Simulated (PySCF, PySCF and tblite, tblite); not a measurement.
# C₆H₆O₂S: telling isomers apart by computed NMR, part 4 of 4

PySCF and tblite. Atoms count from 0.

## Step 19: Shieldings, isomer B, conformer 1: BLYP/pcSseg-1 in water

The job: settings as JSON, then the geometry in Å.

```
{"job": {"xc": "BLYP", "basis": "pcSseg-1", "solvent": "water", "kind": "nmr", "pop": false}, "charge": 0, "multiplicity": 1}
C      2.549990    -0.987537    -0.733843
O      1.215657    -0.506829    -0.703637
C      0.731333    -0.208905     0.513752
O      1.369641    -0.333454     1.530501
C     -0.653278     0.280560     0.447043
C     -1.417572     0.432599    -0.742982
C     -2.662051     0.902892    -0.497018
S     -2.934734     1.171816     1.184343
C     -1.356835     0.645935     1.562545
H      2.782442    -1.174648    -1.779063
H      2.635799    -1.906821    -0.150381
H      3.231212    -0.243237    -0.315750
H     -1.036288     0.196887    -1.718787
H     -3.447031     1.112391    -1.195864
H     -1.012701     0.626340     2.577229
```

The program printed:

```text
coarse grid: 14032 points
cycle   1  E = -780.3998841425  dE =  1.529e+00  |g| = 1.083e+00  |ddm| = 3.990e+00
cycle   2  E = -779.6088747492  dE =  7.910e-01  |g| = 2.226e+00  |ddm| = 3.217e+00
cycle   3  E = -780.5740623293  dE = -9.652e-01  |g| = 4.763e-01  |ddm| = 2.625e+00
cycle   4  E = -780.6145296070  dE = -4.047e-02  |g| = 1.695e-01  |ddm| = 4.669e-01
cycle   5  E = -780.6192236827  dE = -4.694e-03  |g| = 5.520e-02  |ddm| = 1.484e-01
cycle   6  E = -780.6198127272  dE = -5.890e-04  |g| = 1.875e-02  |ddm| = 5.600e-02
cycle   7  E = -780.6198877332  dE = -7.501e-05  |g| = 6.099e-03  |ddm| = 2.281e-02
cycle   8  E = -780.6198956848  dE = -7.952e-06  |g| = 1.955e-03  |ddm| = 6.559e-03
final grid: 133648 points
cycle   9  E = -780.7326824672  dE = -3.301e-05  |g| = 1.314e-02  |ddm| = 3.990e-02
cycle  10  E = -780.7325639551  dE =  1.185e-04  |g| = 2.659e-02  |ddm| = 3.186e-02
cycle  11  E = -780.7327165472  dE = -1.526e-04  |g| = 4.723e-03  |ddm| = 2.448e-02
cycle  12  E = -780.7327208338  dE = -4.287e-06  |g| = 9.888e-04  |ddm| = 3.659e-03
cycle  13  E = -780.7327210004  dE = -1.666e-07  |g| = 3.180e-04  |ddm| = 9.503e-04
cycle  14  E = -780.7327210190  dE = -1.856e-08  |g| = 1.199e-04  |ddm| = 3.259e-04
cycle  15  E = -780.7327210221  dE = -3.160e-09  |g| = 4.139e-05  |ddm| = 1.329e-04
cycle  16  E = -780.7327210225  dE = -3.988e-10  |g| = 1.239e-05  |ddm| = 4.396e-05
converged SCF energy = -780.7327210225

GIAO shielding tensors (ppm)
atom      isotropic    diamagn.    paramagn.     s11        s22        s33       span
  0 C      122.550     241.149    -118.599     91.488    106.457    169.704     78.216
  1 O      128.031     403.300    -275.269    -50.523    214.739    219.878    270.402
  2 C        8.958     250.429    -241.470    -76.789     44.503     59.162    135.951
  3 O      -52.943     406.963    -459.906   -287.143   -182.321    310.635    597.778
  4 C       39.912     256.032    -216.120    -24.000     30.452    113.284    137.285
  5 C       46.938     246.694    -199.756    -33.350     30.550    143.613    176.963
  6 C       43.849     259.816    -215.967    -38.954     39.135    131.365    170.319
  7 S      218.892    1056.257    -837.364     83.059    219.320    354.298    271.240
  8 C       36.622     249.793    -213.172    -54.102     25.799    138.168    192.270
  9 H       27.602      27.846      -0.244     23.736     26.376     32.694      8.958
 10 H       27.516      28.036      -0.520     23.945     25.209     33.395      9.450
 11 H       27.510      28.040      -0.530     23.940     25.210     33.379      9.439
 12 H       24.161      32.975      -8.814     20.363     24.201     27.918      7.555
 13 H       24.533      30.203      -5.670     21.527     24.920     27.152      5.626
 14 H       23.745      31.638      -7.893     20.731     23.664     26.841      6.110
```

Run time: 62 s. Hardware: 1 thread of Intel Xeon at 2.50GHz, shared host; peak memory 0.82 GiB.

This run: HOMO -5.98 eV, LUMO -1.93 eV; dipole 2.60 D.

## Step 20: Shieldings, isomer B, conformer 2: BLYP/pcSseg-1 in water

The job: settings as JSON, then the geometry in Å.

```
{"job": {"xc": "BLYP", "basis": "pcSseg-1", "solvent": "water", "kind": "nmr", "pop": false}, "charge": 0, "multiplicity": 1}
C      2.900786    -0.193347     0.046533
O      1.533067    -0.515039    -0.155663
C      0.652415     0.436140     0.203131
O      0.978298     1.500968     0.666589
C     -0.736706     0.019300    -0.038277
C     -1.850890     0.852176     0.261356
C     -3.030164     0.265259    -0.044798
S     -2.815475    -1.313468    -0.704091
C     -1.118112    -1.183302    -0.566527
H      3.469390    -1.056261    -0.290388
H      3.091942     0.003845     1.103569
H      3.171503     0.693958    -0.529767
H     -1.742362     1.833729     0.684002
H     -4.021624     0.654458     0.071842
H     -0.486481    -1.990427    -0.878141
```

The program printed:

```text
coarse grid: 14032 points
cycle   1  E = -780.3996239761  dE =  1.526e+00  |g| = 1.082e+00  |ddm| = 3.990e+00
cycle   2  E = -779.5878462999  dE =  8.118e-01  |g| = 2.243e+00  |ddm| = 3.215e+00
cycle   3  E = -780.5720112998  dE = -9.842e-01  |g| = 4.836e-01  |ddm| = 2.659e+00
cycle   4  E = -780.6142270770  dE = -4.222e-02  |g| = 1.695e-01  |ddm| = 4.700e-01
cycle   5  E = -780.6188516321  dE = -4.625e-03  |g| = 5.615e-02  |ddm| = 1.438e-01
cycle   6  E = -780.6194594553  dE = -6.078e-04  |g| = 1.838e-02  |ddm| = 5.632e-02
cycle   7  E = -780.6195338629  dE = -7.441e-05  |g| = 5.650e-03  |ddm| = 2.288e-02
cycle   8  E = -780.6195406442  dE = -6.781e-06  |g| = 1.505e-03  |ddm| = 6.208e-03
final grid: 133648 points
cycle   9  E = -780.7330046399  dE = -3.479e-05  |g| = 1.287e-02  |ddm| = 4.104e-02
cycle  10  E = -780.7328970191  dE =  1.076e-04  |g| = 2.583e-02  |ddm| = 3.017e-02
cycle  11  E = -780.7330360045  dE = -1.390e-04  |g| = 4.641e-03  |ddm| = 2.344e-02
cycle  12  E = -780.7330403933  dE = -4.389e-06  |g| = 9.621e-04  |ddm| = 3.869e-03
cycle  13  E = -780.7330405529  dE = -1.596e-07  |g| = 3.115e-04  |ddm| = 9.254e-04
cycle  14  E = -780.7330405697  dE = -1.689e-08  |g| = 1.192e-04  |ddm| = 3.120e-04
cycle  15  E = -780.7330405729  dE = -3.168e-09  |g| = 4.015e-05  |ddm| = 1.335e-04
cycle  16  E = -780.7330405733  dE = -3.861e-10  |g| = 1.180e-05  |ddm| = 4.062e-05
converged SCF energy = -780.7330405733

GIAO shielding tensors (ppm)
atom      isotropic    diamagn.    paramagn.     s11        s22        s33       span
  0 C      122.581     241.094    -118.514     91.169    106.560    170.012     78.843
  1 O      133.748     403.021    -269.274    -42.136    220.829    222.550    264.685
  2 C        9.309     251.117    -241.807    -77.555     45.944     59.538    137.093
  3 O      -56.589     407.026    -463.615   -285.375   -186.529    302.137    587.513
  4 C       39.698     255.688    -215.990    -19.916     26.874    112.135    132.051
  5 C       46.480     245.136    -198.656    -37.153     33.018    143.575    180.728
  6 C       44.241     260.362    -216.121    -39.634     38.846    133.510    173.144
  7 S      214.690    1056.815    -842.125     95.155    219.004    329.912    234.757
  8 C       36.921     250.718    -213.796    -48.148     20.120    138.791    186.939
  9 H       27.628      27.596       0.032     23.785     26.361     32.738      8.953
 10 H       27.535      28.086      -0.550     23.959     25.204     33.443      9.484
 11 H       27.531      28.057      -0.526     23.959     25.200     33.434      9.475
 12 H       24.127      32.204      -8.077     20.720     24.523     27.139      6.419
 13 H       24.524      29.777      -5.253     21.600     24.806     27.166      5.566
 14 H       23.822      32.398      -8.575     20.361     23.457     27.650      7.289
```

Run time: 63 s. Hardware: 1 thread of Intel Xeon at 2.50GHz, shared host; peak memory 0.84 GiB.

Key values: HOMO -5.99 eV, LUMO -1.93 eV; dipole 2.36 D.

## Step 21: Boltzmann average, isomer B: properties at BLYP/pcSseg-1 in water

The job: settings as JSON, then the geometry in Å.

```
{"job": {"study": "conf", "smiles": "COC(=O)c1ccsc1", "search": {"seed": 9478, "n_embed": 90, "ff_keep": 18, "window": 2.5, "nmax": 4, "temps": [250, 298.15, 350], "t_ref": 298.15, "order": 0.0005}, "level": {"nmr": {"xc": "BLYP", "basis": "pcSseg-1", "solvent": "water"}, "change": "BLYP/pcSseg-1; solvent water"}, "kind": "conf"}, "charge": 0, "multiplicity": 1}
C      2.900786    -0.193347     0.046533
O      1.533067    -0.515039    -0.155663
C      0.652415     0.436140     0.203131
O      0.978298     1.500968     0.666589
C     -0.736706     0.019300    -0.038277
C     -1.850890     0.852176     0.261356
C     -3.030164     0.265259    -0.044798
S     -2.815475    -1.313468    -0.704091
C     -1.118112    -1.183302    -0.566527
H      3.469390    -1.056261    -0.290388
H      3.091942     0.003845     1.103569
H      3.171503     0.693958    -0.529767
H     -1.742362     1.833729     0.684002
H     -4.021624     0.654458     0.071842
H     -0.486481    -1.990427    -0.878141
```

The program printed:

```text
conformer  sym    E(xTB)   E(DFT)   G(298.15 K)  weight  dipole/D
    1     Cs      0.000    0.198    0.253   0.3947    2.601
    2     Cs      0.091    0.000    0.000   0.6053    2.363

mean shielding (ppm) by class
class atoms           250 K   298.15 K      350 K
  0 C  0            122.569    122.568    122.568
  1 O  1            131.594    131.491    131.412
  2 C  2              9.177      9.171      9.166
  3 O  3            -55.215     -55.15    -55.099
  4 C  4             39.779     39.782     39.785
  5 C  5             46.652     46.661     46.667
  6 C  6             44.093     44.086     44.081
  7 S  7            216.274    216.349    216.407
  8 C  8             36.808     36.803     36.799
  9 H  9,10,11       27.557     27.556     27.556
 10 H  12             24.14     24.141     24.141
 11 H  13            24.527     24.528     24.528
 12 H  14            23.793     23.792     23.791
```

Run time: 2.1 min. Hardware: 1 thread of Intel Xeon at 2.50GHz, shared host. This counts the runs that the step sums up.

Against the first level, at 298 K (shieldings, ppm; largest changes first):

```tsv
atoms	KT3/pcSseg-1 in water	BLYP/pcSseg-1 in water	change
S7	289	216	-72
O3	-30.0	-55.1	-25.1
C4	57.9	39.8	-18.2
C8	55.0	36.8	-18.2
C6	62.2	44.1	-18.1
C2	26.7	9.2	-17.5
C5	63.2	46.7	-16.6
O1	143.1	131.5	-11.7
C0	131.5	122.6	-9.0
H13	24.47	24.53	+0.06
```

Weights: from B3LYP/def2-SVP in water energies 1: 41 %, 2: 59 %; from BLYP/pcSseg-1 in water energies 1: 39 %, 2: 61 % (with a dispersion term where the level has one and the same thermal terms, so they don't follow from the SCF energies alone). Times: 3.5 min and 2.1 min.

## Step 22: Assigning the signals

The job: settings as JSON, then the geometry in Å.

```
{"job": {"study": "set", "relation": "regioisomers", "members": [{"smiles": "[CH3:1][O:2][C:3](=[O:4])[c:5]1[cH:6][cH:7][cH:8][s:9]1"}, {"smiles": "[CH3:1][O:2][C:3](=[O:4])[c:5]1[cH:6][cH:7][s:8][cH:9]1"}], "charge": 0, "search": {"seed": 9478, "n_embed": 90, "ff_keep": 18, "window": 2.5, "nmax": 4, "temps": [250, 298.15, 350], "t_ref": 298.15, "order": 0.0005}, "level": {"nmr": {"xc": "KT3", "basis": "pcSseg-1", "solvent": "water"}, "sp": {"xc": "B3LYP", "basis": "def2-SVP", "solvent": "water"}}, "dp4": {"C": [2.0, 10], "H": [0.2, 10]}, "second_levels": [{"nmr": {"xc": "HSE06", "basis": "pcSseg-1", "grid": 1}, "wide": true, "sp": {"xc": "M06-2X", "basis": "pcseg-1"}, "alter": {"geometry": "GFN1-xTB"}, "change": "HSE06/pcSseg-1; energies M06-2X/pcseg-1; grid level 1; GFN1-xTB geometries"}, {"nmr": {"xc": "BLYP", "basis": "pcSseg-1", "solvent": "water"}, "wide": true, "change": "BLYP/pcSseg-1; solvent water"}], "kind": "set"}, "charge": 0, "multiplicity": 1}
C     -2.998702    -0.481255    -0.543629
O     -1.584882    -0.584332    -0.503029
C     -0.951617     0.317329     0.267272
O     -1.517567     1.175074     0.900648
C      0.493513     0.124689     0.237980
C      1.436491     0.861933     0.906525
C      2.744851     0.412130     0.662641
C      2.776628    -0.654905    -0.184189
S      1.215972    -1.134892    -0.702066
H     -3.341491    -1.274384    -1.202798
H     -3.296905     0.495927    -0.929275
H     -3.417068    -0.604681     0.457483
H      1.177472     1.688926     1.542018
H      3.622969     0.857525     1.094005
H      3.635923    -1.191095    -0.535925
```

The program printed:

```text
isomer  G rel   conformers  SMILES
A     0.000      2   COC(=O)c1cccs1
B     0.338      2   COC(=O)c1ccsc1

signals of isomer B at the second level: probabilities [0.59953, 0.40047]

signals of isomer B at the second level: probabilities [0.52805, 0.47195]
```

The 2 candidates (regioisomers), with energies and dipoles from their ensembles above, at 298 K; shieldings at KT3/pcSseg-1 in water:

```tsv
isomer	SMILES	conformers	ΔE	ΔG	μ rms (D)
A	COC(=O)c1cccs1	2	0.00	0.00	2.69
B	COC(=O)c1ccsc1	2	0.29	0.34	2.35
```

Energies in kcal/mol.

The signals of isomer B, computed at a second level (HSE06/pcSseg-1 on GFN1-xTB geometries), stand in for a spectrum. The test takes 6 C values, 6 H values (hydrogens on carbon alone). Each candidate's shieldings are matched to them as sorted lists by a straight-line fit, or by a shift alone where signals are few or close (slope 1; a small slope inflates the errors), and the errors are weighed by Student-t tails (C: width 2.0 ppm, H: width 0.2 ppm).

```tsv
candidate	C slope	C mean error	C largest	H slope	H mean error	H largest	P(C)	P(H)	P(all)
A	0.90	1.3	2.1	0.95	0.11	0.34	88.7	16.1	60.0
B	0.90	1.8	3.9	0.95	0.07	0.20	11.3	83.9	40.0
```

Errors in ppm, probabilities in per cent.

The signals of isomer B, computed at a second level (BLYP/pcSseg-1 in water), stand in for a spectrum. The test takes 6 C values, 6 H values (hydrogens on carbon alone). Each candidate's shieldings are matched to them as sorted lists by a straight-line fit, or by a shift alone where signals are few or close (slope 1; a small slope inflates the errors), and the errors are weighed by Student-t tails (C: width 2.0 ppm, H: width 0.2 ppm).

```tsv
candidate	C slope	C mean error	C largest	H slope	H mean error	H largest	P(C)	P(H)	P(all)
A	0.92	0.7	2.2	1.02	0.05	0.15	78.9	23.0	52.8
B	0.91	1.2	2.5	1.02	0.01	0.02	21.1	77.0	47.2
```

Errors in ppm, probabilities in per cent.

## Step 23: What came out

What follows sums up all 4 parts.

```
                                                  quantity                                                value
                                      conformers, isomer A  2; the first in weight is no. 1 (Cs), 62 % at 298 K
                         root-mean-square dipole, isomer A                                               2.69 D
averaged $^{13}$C shifts, isomer A (KT3/pcSseg-1 in water)          158.3, 131.7, 130.2, 128.3, 123.3, 54.1 ppm
 averaged $^{1}$H shifts, isomer A (KT3/pcSseg-1 in water)                           7.91, 7.58, 7.39, 4.14 ppm
                                      conformers, isomer B  2; the first in weight is no. 2 (Cs), 59 % at 298 K
                         root-mean-square dipole, isomer B                                               2.35 D
averaged $^{13}$C shifts, isomer B (KT3/pcSseg-1 in water)          158.9, 130.6, 127.6, 123.3, 122.3, 54.0 ppm
 averaged $^{1}$H shifts, isomer B (KT3/pcSseg-1 in water)                           7.98, 7.64, 7.27, 4.16 ppm
                                     lowest in free energy             A, B, within 0.5 kcal/mol of one another
      signals of B (HSE06/pcSseg-1 on GFN1-xTB geometries)                                     best fit A, 60 %
                     signals of B (BLYP/pcSseg-1 in water)                                     best fit A, 53 %
```

**Reading.** Conformer 1 leads for isomer A with 62 % at 298 K, and its share goes from 64 % at 250 K to 61 % at 350 K. Among conformers of isomer A over 5 %, C4 differs by 3.2 ppm, while the average moves by 0.1 ppm from 250 to 350 K. Conformer 2 leads for isomer B with 59 % at 298 K, and its share goes from 61 % at 250 K to 58 % at 350 K. xTB puts no. 1 lowest, DFT no. 2. Among conformers of isomer B over 5 %, H14 differs by 0.09 ppm, while the average moves by 0.00 ppm from 250 to 350 K. Going from KT3/pcSseg-1 in water to HSE06/pcSseg-1 moves O3 of isomer B most, by 51.9 ppm of raw shielding (the geometries differ too); the energies behind both averages, dispersion terms included where typed, rank the same conformer first. Going from KT3/pcSseg-1 in water to BLYP/pcSseg-1 in water moves S7 of isomer B most, by 72 ppm of raw shielding; the energies behind both averages, dispersion terms included where typed, rank the same conformer first. The test prefers A (60 %) although the signals are those of B, which is no clear verdict. Carbon and hydrogen point to different candidates. The test prefers A (53 %) although the signals are those of B, which is no clear verdict. The stand-in spectrum is computed, so it shares conformers and some errors with the candidates; a measured one would test harder.
